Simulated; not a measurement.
# SnH₆S (built from SMILES [H][H].[SH][SnH3]): search for a transition state

Aim: find the saddle point of a four-centre ligand exchange that is to form Sn1–H7, S2–H6 and break Sn1–S2, H6–H7, prove it by its vibrations, and relax downhill on both sides to see what it joins.

Computed with an electronic-structure code, Gaussian basis. Level: PBE0-D4, def2-SVP first, then def2-TZVP.

129 further runs of the same task are left out: 1 that didn't finish, 128 set aside as unsound or not needed.

### Step 1. The system as given

The guess: 8 atoms, charge 0, spin multiplicity 1.

Atoms are counted from 1 here; the program's logs count them from 0.

Bond lengths: Sn1–S2 2.849 Å, Sn1–H3 1.689 Å, Sn1–H4 1.742 Å, Sn1–H5 1.698 Å, S2–H8 1.325 Å. Angles: S2–Sn1–H3 108.5°, S2–Sn1–H4 103.8°, S2–Sn1–H5 107.5°, H3–Sn1–H4 108.9°, H3–Sn1–H5 118.9°, H4–Sn1–H5 108.2°, Sn1–S2–H8 93.0°.

Coordinates:

```xyz
8
charge 0, multiplicity 1
Sn   -0.9153   -0.3637   -0.2507
S     1.4293   -0.2156    1.3603
H    -0.6171   -1.4216   -1.5327
H    -2.1020   -1.0768    0.8064
H    -1.3984    1.2272   -0.5943
H     1.4698    0.3347   -0.3536
H     0.9537    0.4849   -1.1684
H     1.1800    1.0310    1.7331
```

Distances that are to change: Sn1–H7 2.25 Å, S2–H6 1.80 Å, Sn1–S2 2.85 Å, H6–H7 0.98 Å.

### Step 2. Constrained relaxation of the guess

Contents of hold/in.yaml:

```yaml
crystal:
  periodic: [false, false, false]
  atoms:
    - {symbol: Sn, position_ang: [-0.915300, -0.363700, -0.250700]}
    - {symbol: S, position_ang: [1.429300, -0.215600, 1.360300]}
    - {symbol: H, position_ang: [-0.617100, -1.421600, -1.532700]}
    - {symbol: H, position_ang: [-2.102000, -1.076800, 0.806400]}
    - {symbol: H, position_ang: [-1.398400, 1.227200, -0.594300]}
    - {symbol: H, position_ang: [1.469800, 0.334700, -0.353600]}
    - {symbol: H, position_ang: [0.953700, 0.484900, -1.168400]}
    - {symbol: H, position_ang: [1.180000, 1.031000, 1.733100]}
basis:
  gaussian: {orbitals: def2-SVP}
hamiltonian: {xc: pbe0, dispersion: d4}
relax: {f_tol: 0.08, max_steps: 120, escape_saddle: false, constraints: [{distance: [0, 6]}, {distance: [1, 5]}, {distance: [0, 1]}, {distance: [5, 6]}]}
```

The run is started by

```bash
$ dft run in.yaml --threads 2 --pin off --events-out ev --progress --plain --max-ram 4352MiB
```

The runs that follow: A starting Hessian; Saddle search in the small basis; Saddle search in triple zeta; Checking the order of the point; Relaxing after a step of 0.30 Å one way along the mode; Relaxing after a step of 0.30 Å the other way along the mode.

**Question.** What will these runs give? Wanted: imaginary mode; barrier from the start side; barrier from the end side; energy of the step; pairs that change; zero-point energy at the saddle.

As calculated:

| quantity | value |
| --- | --- |
| imaginary mode | 1345i cm⁻¹ |
| barrier from the start side | 197.1 kJ/mol |
| barrier from the end side | 162.3 kJ/mol |
| energy of the step | +34.9 kJ/mol |
| pairs that change | Sn1–H7 formed, S2–H6 formed, Sn1–S2 broken, H6–H7 broken |
| zero-point energy at the saddle | 1.117 eV |

**Reading.** The point has a single imaginary mode (1345i cm⁻¹), as a transition state must. Going downhill both ways gives the intended start and end. At PBE0-D4/def2-TZVP the electronic barrier is 197.1 kJ/mol, about 80 kT at 298 K, and the step runs 34.9 kJ/mol uphill. The barrier is thin enough for tunnelling; the leading (Wigner) term alone is a factor of 2.8 at 298 K. Lower complexes than these ends may exist.

Cost: 136 of the runs behind this (inputs of 2 to 8 atoms) took 0.1 to 59 s of wall time each (median 1.8 s), on 2 threads (processor not recorded). For example: PBE0-D4/def2-TZVP relaxation (4 runs, 2 to 6 atoms), 0.15 to 5.5 s each; PBE0-D4/def2-SVP (2 runs, 8 atoms), 7 to 47 s each; PBE0-D4/def2-TZVP (2 runs, 8 atoms), 30 to 31 s each; PBE0-D4/def2-TZVP vibrational analysis (7 runs, 2 to 8 atoms), 0.2 to 59 s each. Each time covers all that its run computed. The program was a development build.
